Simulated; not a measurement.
# AlRh: random occupations of a lattice

The task, for AlRh: see how the arrangement of the elements on one lattice changes energy, volume and gap.

All numbers below are computed with an electronic-structure code (DFT PBE, scalar-relativistic, plane waves, PAW).

## 1. The structure to begin with

The cell holds 16 atoms (Al8Rh8): a = 6.249 Å, b = 6.249 Å, c = 6.249 Å, α = 90.00°, β = 90.00°, γ = 90.00°.

The sites of an ideal bcc lattice, at a guessed lattice constant, take 8 Rh, 8 Al (sublattices apart by semicolons), with a shake of 0.02 Å. Warren-Cowley parameters of the first shell (negative: unlike neighbours preferred): Al-Rh +0.00. In a cell this small the draw can fall short of the order aimed at.

Structure file:

```xyz
16
Lattice="6.2488 0.0000 0.0000 0.0000 6.2488 0.0000 0.0000 0.0000 6.2488" Properties=species:S:1:pos:R:3 pbc="T T T"
Al    0.0258    0.0197    6.2444
Al    3.1050    0.0002    0.0279
Al    6.2303    3.1633    0.0094
Al    1.5447    1.5641    1.5631
Al    3.1064    3.1462    6.2226
Al    1.5599    4.6785    1.5659
Al    1.5432    1.5615    4.7121
Al    4.6662    4.6915    1.5857
Rh    6.2410    0.0156    3.1204
Rh    3.0901    6.2254    3.1270
Rh    4.6982    1.5382    1.5841
Rh    6.2256    3.1288    3.1417
Rh    3.1164    3.1275    3.1039
Rh    4.7024    1.5686    4.6572
Rh    1.5535    4.6689    4.6634
Rh    4.6983    4.6838    4.6707
```

## 2. Relaxation without symmetry, coarse mesh

A cheap relaxation: coarse mesh, no symmetry, loose thresholds.

Contents of input.yaml:

```yaml
crystal:
  lattice:
    - [6.24879976, 0.0, 0.0]
    - [0.0, 6.24879976, 0.0]
    - [0.0, 0.0, 6.24879976]
  atoms:
    - { symbol: Al, position: [0.0041292725, 0.0031493601, 0.9992929032] }
    - { symbol: Al, position: [0.4968978833, 3.17541e-05, 0.0044585105] }
    - { symbol: Al, position: [0.997035834, 0.5062320452, 0.0015066448] }
    - { symbol: Al, position: [0.2472019062, 0.2502968123, 0.2501429439] }
    - { symbol: Al, position: [0.4971207694, 0.5034824777, 0.9958128342] }
    - { symbol: Al, position: [0.2496277081, 0.748704113, 0.2505866436] }
    - { symbol: Al, position: [0.2469540981, 0.2498907212, 0.7540839951] }
    - { symbol: Al, position: [0.7467336792, 0.7507828917, 0.2537529164] }
    - { symbol: Rh, position: [0.9987466963, 0.002488945, 0.4993522855] }
    - { symbol: Rh, position: [0.494511587, 0.9962481677, 0.500409221] }
    - { symbol: Rh, position: [0.7518534387, 0.2461638267, 0.2535096163] }
    - { symbol: Rh, position: [0.9962909668, 0.500703552, 0.5027732853] }
    - { symbol: Rh, position: [0.4987273104, 0.5005033908, 0.4967229955] }
    - { symbol: Rh, position: [0.7525284184, 0.2510169505, 0.7452948927] }
    - { symbol: Rh, position: [0.2486155439, 0.7471721552, 0.7462833885] }
    - { symbol: Rh, position: [0.7518733868, 0.7495555845, 0.7474573693] }
  symmetry: { detect: false }
basis:
  ecutwfc: 420
kpoints:
  mp_grid: { grid: [2, 2, 2], shift: [0.5, 0.5, 0.5] }
hamiltonian:
  xc: pbe
scf:
  occupations: { method: gaussian, width: 0.1 }
  lower_state_search: "off"
output:
  forces: true
  stress: true
  eigenvalues: true
relax:
  adjacent_minimum: "off"
  f_tol: 0.04
  max_steps: 50
  cell: { stress_tol: 0.3 }
```

The run is started by

```console
> dft run input.yaml --threads 4 --pin off --max-ram 9216MiB --backend cpu --events-out ev --progress --plain --runs-dir out
```

What it wrote, cut to the lines that bear on the results:

```text
Warning: RAYON_NUM_THREADS=4 ignored (pool sized by the plan → 4); use --threads N
[...]
Pseudopotentials: kind: paw
Pseudopotential: Al, paw, valence charge 3, recommended cutoff 420 eV (normal), Al.paw
Pseudopotential: Rh, paw, valence charge 17, recommended cutoff 420 eV (normal), Rh.paw
Functional definition: PBE
[...]
Crystal: 16 atoms, lattice volume = 244.000 Å³
Basis set: ecut = 420 eV, 4801 PW (Γ), exchange–correlation on 90×90×90 points (8 copies of the dense FFT grid, shifted against one another)
Bands: 96, of which v1, the nominal top of the filled ones, is band 80 counted from 1 (79 counted from 0)
Symmetry: 1 space group operations
k-points: 4 of 8 (time reversal used)
[...]
relax step  15: F+E_penalty+E_count = -55533.41490535 eV  Δ(F+E_penalty+E_count) = -5.090e-2 eV  max|allowed force component| = 1.517e-2 eV/Å  Δτ_max = 0.0000 Å  P = +0.392 GPa  Ω = 229.498 Å³  stress off target by 1.18e0 GPa  SCF on the basis re-selected at this cell (its energy is not [...]
relax step  16: F+E_penalty+E_count = -55533.43178500 eV  Δ(F+E_penalty+E_count) = -1.688e-2 eV  max|allowed force component| = 3.822e-2 eV/Å  Δτ_max = 0.0237 Å  P = +0.037 GPa  Ω = 229.951 Å³  energy of the carried Pulay correction = -1.444e-4 eV  (6 SCF iters, dr2 threshold 1.60e-6 eV, accepted)
[...]
SCF iter   1: F=—  HF=-55533.432520 eV  |F-HF|=—  |Δ(HF+E_count)|=         —  Δρ=1.96e-4  dr2=2.32e-6  ethr=7.60e-7  ⟨swp⟩=3.0  Hψ=2252  notcnv=0
[...]
```

## 3. The log goes on: elements placed on the bcc lattice at random

Output, continued:

```text
preconditioner: auto → Resta (q_TF=auto, 2.568 Å⁻¹)  ε∞=17.9  [insulator: Δε(μ)=0.232 eV  Ē_g=5.844 eV  σ=0.100 eV  W_gap=0.90  n_scr=64 (ndim 8)  ℏωp=24.0 eV  f_vac=0.000  D(μ)=3.70/eV (n_scr^D=18)  ε∞_Penn≈17.9]
SCF iter   2: F=—  HF=-55533.432060 eV  |F-HF|=—  |Δ(HF+E_count)|=   4.60e-4  Δρ=9.90e-5  dr2=5.63e-7  ethr=1.45e-9  ⟨swp⟩=2.0  Hψ=576  notcnv=0
SCF iter   3: F=—  HF=-55533.432112 eV  |F-HF|=—  |Δ(HF+E_count)|=   5.17e-5  Δρ=4.91e-6  dr2=6.04e-9  ethr=3.52e-10  ⟨swp⟩=1.0  Hψ=384  notcnv=0
iter 4 did not close the SCF: its close was put off for the readings that it lacked (scf_convergence_deferred on its scf_iter line)
SCF iter   4: F=-55533.432112 eV  HF=-55533.432112 eV  |F-HF|=5.09e-10  |Δ(HF+E_count)|=   1.08e-7  Δρ=6.30e-7  dr2=5.66e-10  ethr=3.78e-12  ⟨swp⟩=3.0  Hψ=798  notcnv=0
iter 5 did not close the SCF: its close was put off for the readings that it lacked (scf_convergence_deferred on its scf_iter line)
SCF iter   5: F=-55533.432112 eV  HF=-55533.432112 eV  |F-HF|=7.28e-12  |Δ(HF+E_count)|=  7.06e-10  Δρ=1.68e-7  dr2=7.07e-11  ethr=1.00e-12  ⟨swp⟩=1.0  Hψ=384  notcnv=0
SCF iter   6: F=-55533.432112 eV  HF=-55533.432112 eV  |F-HF|=1.46e-11  |Δ(HF+E_count)|=  7.28e-12  Δρ=4.66e-8  dr2=6.02e-12  ethr=1.00e-12  ⟨swp⟩=1.0  Hψ=784  notcnv=0
SCF 17 converged in 6 iterations: F = -55533.432112 eV  dr2 = 6.02e-12
relax step  17: F+E_penalty+E_count = -55533.43211197 eV  Δ(F+E_penalty+E_count) = -3.270e-4 eV  max|allowed force component| = 3.818e-2 eV/Å  Δτ_max = 0.0000 Å  P = +0.038 GPa  Ω = 229.951 Å³  stress off target by 2.76e-1 GPa  SCF on the basis re-selected at this cell (its energy is not comparable with the rows above)  (6 SCF iters)
basis re-selected at this cell: Δ(F+E_penalty+E_count) = -3.270e-4 eV, ΔP = +0.001 GPa vs the last step (what re-selecting the basis moved, of the pressure what is left beyond the Pulay correction that the steps carried, after the strain that the cell walked since its last selection, with what the two solves' SCF thresholds leave and, on support functions, any second-order correction that the steps lacked; it is no measure of the basis error at this ecutwfc). This SCF's stress stands 2.76e-1 GPa from its target on what of the cell is left free (relax.cell.stress_tol is 3.00e-1 GPa) and its largest allowed force component is 3.82e-2 eV/Å (relax.f_tol is 4.00e-2 eV/Å): within both
SCF converged after 6 iterations
Free energy (F): -55533.432112 eV
Harris-Foulkes:  -55533.432112 eV  (|F-HF|=1.46e-11)
Internal energy: -55533.413616 eV  (E = F + TS)
E sigma→0 (E₀):  -55533.422864 eV
Entropy (-TS):   -0.018496 eV (-1.156 meV/atom)
Fermi energy:    14.911700 eV
--- Per-component energies (eV) ---
  E_band       = -1372.243711
  E_kinetic    = 4800.219932
  E_local      = -20359.860651  (includes V_loc(G=0)·N_el)
  E_nonlocal   = 2926.590785
  E_hartree    = 7972.172617
  E_xc         = -2102.564319
  E_vxc        = -2472.597878  (∫ρ·V_xc dr)
  E_paw        = -32442.178439  (= ΣΔE_a)
  E_vpaw       = -2210.948142  (= ΣTr[D̂ρ^β])
  E_aug_tail   = 0.007037  (compensation charges beyond the density's cutoff)
  E_ewald      = -16327.800578
  E_smearing   = -0.018496  (= −TS)
  E_closure    = -0.000000  (closes the sum)
  Σ components = -55533.432112   (vs F -55533.432112, Δ=0.00e0)
--- Forces (eV/Å), atoms counted from 1 ---
  atom   1  Al     0.00935798     0.01328351     0.00266310
  atom   2  Al    -0.01138385     0.01481533     0.00714411
  atom   3  Al     0.01791864     0.00259405     0.01899855
  atom   4  Al     0.00105047     0.01202246    -0.02710187
  atom   5  Al    -0.02100773     0.00190540     0.02109210
  atom   6  Al     0.00017243    -0.02111023     0.01161839
  atom   7  Al     0.00008130    -0.00053381     0.03195545
  atom   8  Al     0.00017503    -0.01741482     0.00268408
  atom   9  Rh    -0.01699132    -0.00464211    -0.00913751
  atom  10  Rh     0.01826438    -0.00461974    -0.00820877
  atom  11  Rh     0.00329175    -0.01208608    -0.02135663
  atom  12  Rh     0.00714000     0.01542266    -0.00556178
  atom  13  Rh    -0.00677574     0.01566571    -0.00334371
  atom  14  Rh    -0.00317546     0.03817533    -0.02420281
  atom  15  Rh    -0.00218234    -0.01571605     0.00497818
  atom  16  Rh     0.00405969    -0.03776462    -0.00222392
  max |Σ_I F_I| component: 4.78e-6 eV/Å
--- Stress (GPa, compression-positive) ---
        0.247233      -0.034177      -0.009647
       -0.034177       0.135938      -0.048266
       -0.009647      -0.048266      -0.270432
  P = ⅓ Tr σ = 0.0376 GPa (0.376 kbar)
--- Band table (eV) ---
  k-point 0: bands = ["-63.2584", "-63.1703", "-63.1658", "-63.1558", "-63.1550", "-63.1380", "-63.1368", "-62.9813", "-31.2697", "-31.2655", "-31.2473", "-31.1831", "-31.1766", "-31.1533", "-31.1460", "-31.1351", "-31.1278", "-31.1184", "-31.1073", "-31.0874", "-31.0843", "-31.0747", "-31.0567", "-31.0476", "-31.0432", "-30.9957", "-30.9637", "-30.9435", "-30.9364", "-30.8916", "-30.8714", "-30.8417", "5.6349", "7.0147", "7.6874", "8.1625", "8.6090", "9.1611", "9.4658", "9.7894", "10.1553", "10.3133", "10.5329", "10.5959", "10.7214", "10.9338", "11.0408", "11.1237", "11.2500", "11.4080", "11.4600", "11.5634", "11.7038", "11.8145", "11.9681", "12.0206", "12.2160", "12.2514", "12.3308", "12.4004", "12.5383", "12.6253", "12.7171", "12.8046", "12.8700", "13.0602", "13.1285", "13.2013", "13.2478", "13.4068", "13.6030", "13.7610", "13.8738", "13.9614", "14.1145", "14.2806", "14.3647", "14.4545", "14.7113", "14.7964", "15.0646", "15.3046", "15.5236", "15.9072", "16.1491", "16.7989", "16.8897", "17.2654", "17.9588", "18.3562", "18.4340", "19.1132", "19.1879", "19.4509", "19.9665", "20.2721"]
  k-point 1: bands = ["-63.2584", "-63.1703", "-63.1658", "-63.1558", "-63.1550", "-63.1380", "-63.1368", "-62.9813", "-31.2693", "-31.2649", "-31.2485", "-31.1828", "-31.1762", "-31.1540", "-31.1461", "-31.1344", "-31.1275", "-31.1180", "-31.1070", "-31.0879", "-31.0846", "-31.0753", "-31.0584", "-31.0484", "-31.0417", "-30.9956", "-30.9635", "-30.9435", "-30.9360", "-30.8901", "-30.8714", "-30.8430", "5.6234", "7.0108", "7.6998", "8.2031", "8.6366", "9.1903", "9.4310", "9.8088", "10.0968", "10.3037", "10.4938", "10.6246", "10.7153", "10.8322", "11.0551", "11.1097", "11.2371", "11.3702", "11.4335", "11.5840", "11.7466", "11.8661", "11.9660", "12.0029", "12.1456", "12.2202", "12.3531", "12.4620", "12.5688", "12.6998", "12.7135", "12.8584", "12.9592", "13.0080", "13.0701", "13.1778", "13.3562", "13.4472", "13.6477", "13.7682", "13.8700", "13.9486", "14.0957", "14.1684", "14.3413", "14.4942", "14.6082", "14.7249", "15.0309", "15.3788", "15.5395", "15.9626", "16.0924", "16.6674", "16.8402", "17.3981", "17.9685", "18.4148", "18.5533", "19.0732", "19.2516", "19.5810", "19.9066", "20.2514"]
  k-point 2: bands = ["-63.2584", "-63.1703", "-63.1658", "-63.1558", "-63.1551", "-63.1380", "-63.1369", "-62.9813", "-31.2691", "-31.2654", "-31.2482", "-31.1830", "-31.1761", "-31.1540", "-31.1461", "-31.1344", "-31.1275", "-31.1180", "-31.1070", "-31.0880", "-31.0843", "-31.0755", "-31.0585", "-31.0481", "-31.0419", "-30.9954", "-30.9637", "-30.9435", "-30.9359", "-30.8901", "-30.8714", "-30.8429", "5.6244", "7.0079", "7.6995", "8.2031", "8.6383", "9.1933", "9.4304", "9.8078", "10.0960", "10.3011", "10.4949", "10.6266", "10.7149", "10.8325", "11.0579", "11.1128", "11.2391", "11.3703", "11.4348", "11.5789", "11.7418", "11.8654", "11.9622", "12.0054", "12.1451", "12.2234", "12.3502", "12.4644", "12.5679", "12.7007", "12.7116", "12.8628", "12.9566", "13.0049", "13.0719", "13.1778", "13.3552", "13.4471", "13.6480", "13.7641", "13.8682", "13.9495", "14.1027", "14.1714", "14.3421", "14.4995", "14.6050", "14.7273", "15.0328", "15.3758", "15.5357", "15.9593", "16.0955", "16.6581", "16.8385", "17.3960", "17.9655", "18.4216", "18.5490", "19.0782", "19.2506", "19.5824", "19.9146", "20.2521"]
  k-point 3: bands = ["-63.2584", "-63.1703", "-63.1658", "-63.1558", "-63.1551", "-63.1380", "-63.1368", "-62.9813", "-31.2700", "-31.2650", "-31.2476", "-31.1831", "-31.1766", "-31.1533", "-31.1459", "-31.1354", "-31.1276", "-31.1185", "-31.1072", "-31.0874", "-31.0842", "-31.0749", "-31.0570", "-31.0471", "-31.0436", "-30.9954", "-30.9639", "-30.9435", "-30.9364", "-30.8916", "-30.8713", "-30.8417", "5.6350", "7.0141", "7.6869", "8.1628", "8.6107", "9.1614", "9.4649", "9.7874", "10.1571", "10.3157", "10.5334", "10.5965", "10.7210", "10.9331", "11.0383", "11.1245", "11.2475", "11.4094", "11.4599", "11.5655", "11.7033", "11.8152", "11.9640", "12.0199", "12.2139", "12.2532", "12.3306", "12.3997", "12.5362", "12.6270", "12.7188", "12.8038", "12.8741", "13.0632", "13.1250", "13.2007", "13.2476", "13.4070", "13.6025", "13.7613", "13.8784", "13.9621", "14.1103", "14.2764", "14.3604", "14.4550", "14.7115", "14.7989", "15.0642", "15.3059", "15.5266", "15.9081", "16.1513", "16.7967", "16.8878", "17.2696", "17.9586", "18.3601", "18.4386", "19.1058", "19.1911", "19.4569", "19.9624", "20.2684"]
--- Relaxed structure (15 steps of the walk, 14 accepted, 2 SCFs on fresh bases) ---
  F+E_penalty+E_count = -55533.43211197 eV   max|allowed force component| = 3.818e-2 eV/Å   (the final SCF, on the basis selected at the relaxed cell)
  cell:  # Å, volume = 229.9510 Å³
    - [7.321372354193249, 0.0021663100356026518, -0.001703527923921912]
    - [0.0021663100356026518, 5.761580977346507, -0.023961166821330277]
    - [-0.001703527923921912, -0.023961166821330277, 5.451413584516115]
  atoms:
    - { symbol: Al, position: [-0.01245882190103191, 0.0035880185284412535, 0.9803417298608238] }
    - { symbol: Al, position: [0.5098537814411332, 0.003552975275134355, -0.020626749184698343] }
    - { symbol: Al, position: [0.9686055084014684, 0.49694555680391655, -0.00713656554878884] }
    - { symbol: Al, position: [0.24890614734784905, 0.25716747998242784, 0.24035861850925] }
    - { symbol: Al, position: [0.5289792300407407, 0.49693316828636774, 0.9920520680943455] }
    - { symbol: Al, position: [0.2488163689961159, 0.7437770034220428, 0.2713510620546142] }
    - { symbol: Al, position: [0.24840153868304327, 0.2705198726083436, 0.7289084785777781] }
    - { symbol: Al, position: [0.7484411031807001, 0.7696206420402776, 0.32092189621365197] }
    - { symbol: Rh, position: [1.0320697073550658, 0.007227635571222912, 0.484246577853457] }
    - { symbol: Rh, position: [0.4651087760893789, 1.0070729405067314, 0.48527188904574164] }
    - { symbol: Rh, position: [0.7480195028892948, 0.21472216017277, 0.2554372388465453] }
    - { symbol: Rh, position: [1.007948782130249, 0.4973403249271965, 0.46350627208967976] }
    - { symbol: Rh, position: [0.48931130484126556, 0.4972395423369013, 0.46407570532034303] }
    - { symbol: Rh, position: [0.7495469051511029, 0.258146896185423, 0.7425704752613921] }
    - { symbol: Rh, position: [0.2484269747121293, 0.722258925951691, 0.808596724677961] }
    - { symbol: Rh, position: [0.7488716897414944, 0.760309605101113, 0.7915650241279036] }
```

Run time: 68 s. Hardware: 4 threads of Arm Neoverse V1, shared host; peak memory 0.73 GiB.

Step by step:

```
step  energy from step 1 (eV/cell)  largest force component (eV/Å)  pressure (GPa)  volume (Å³)
   1                        0.0000                          2.9400           -8.22       244.00
   2                       -3.2421                          2.0874           -1.15       230.04
   3                       -3.9278                          0.5192            0.73       228.95
   4                       -4.1347                          0.4094            0.54       229.07
   5                       -4.1538                          0.7200            0.70       229.00
   6                       -4.4837                          0.3702           -0.31       230.65
  7x                       -4.1212                          1.5694            2.34       230.18
   8                       -4.5820                          0.2153           -0.23       230.81
   9                       -4.6406                          0.2098           -0.24       230.70
  10                       -4.6803                          0.1762            0.33       229.59
  11                       -4.6963                          0.1164           -0.96       230.72
  12                       -4.7007                          0.0931            0.40       228.81
  13                       -4.7049                          0.0430           -0.02       229.53
  14                       -4.7059                          0.0148            0.00       229.50
  15                       -4.7568                          0.0152            0.39       229.50
  16                       -4.7737                          0.0382            0.04       229.95
  17                       -4.7741                          0.0382            0.04       229.95
```

Step 1 is the start. Steps 15, 17 repeat the geometry before on a plane-wave basis chosen anew for that cell, so the energy can jump there without any move; the table keeps such jumps. 1 step was tried and not accepted (7; marked x where the table lists them).

| input's cell | before | after | change |
| --- | --- | --- | --- |
| a (Å) | 6.249 | 7.321 | +17.2 % |
| b (Å) | 6.249 | 5.762 | -7.8 % |
| c (Å) | 6.249 | 5.451 | -12.8 % |
| α (°) | 90.00 | 90.49 | +0.49° |
| β (°) | 90.00 | 90.03 | +0.03° |
| γ (°) | 90.00 | 89.96 | -0.04° |
| volume (Å³/atom) | 15.25 | 14.37 | -5.8 % |


[end of part 1 of 2]
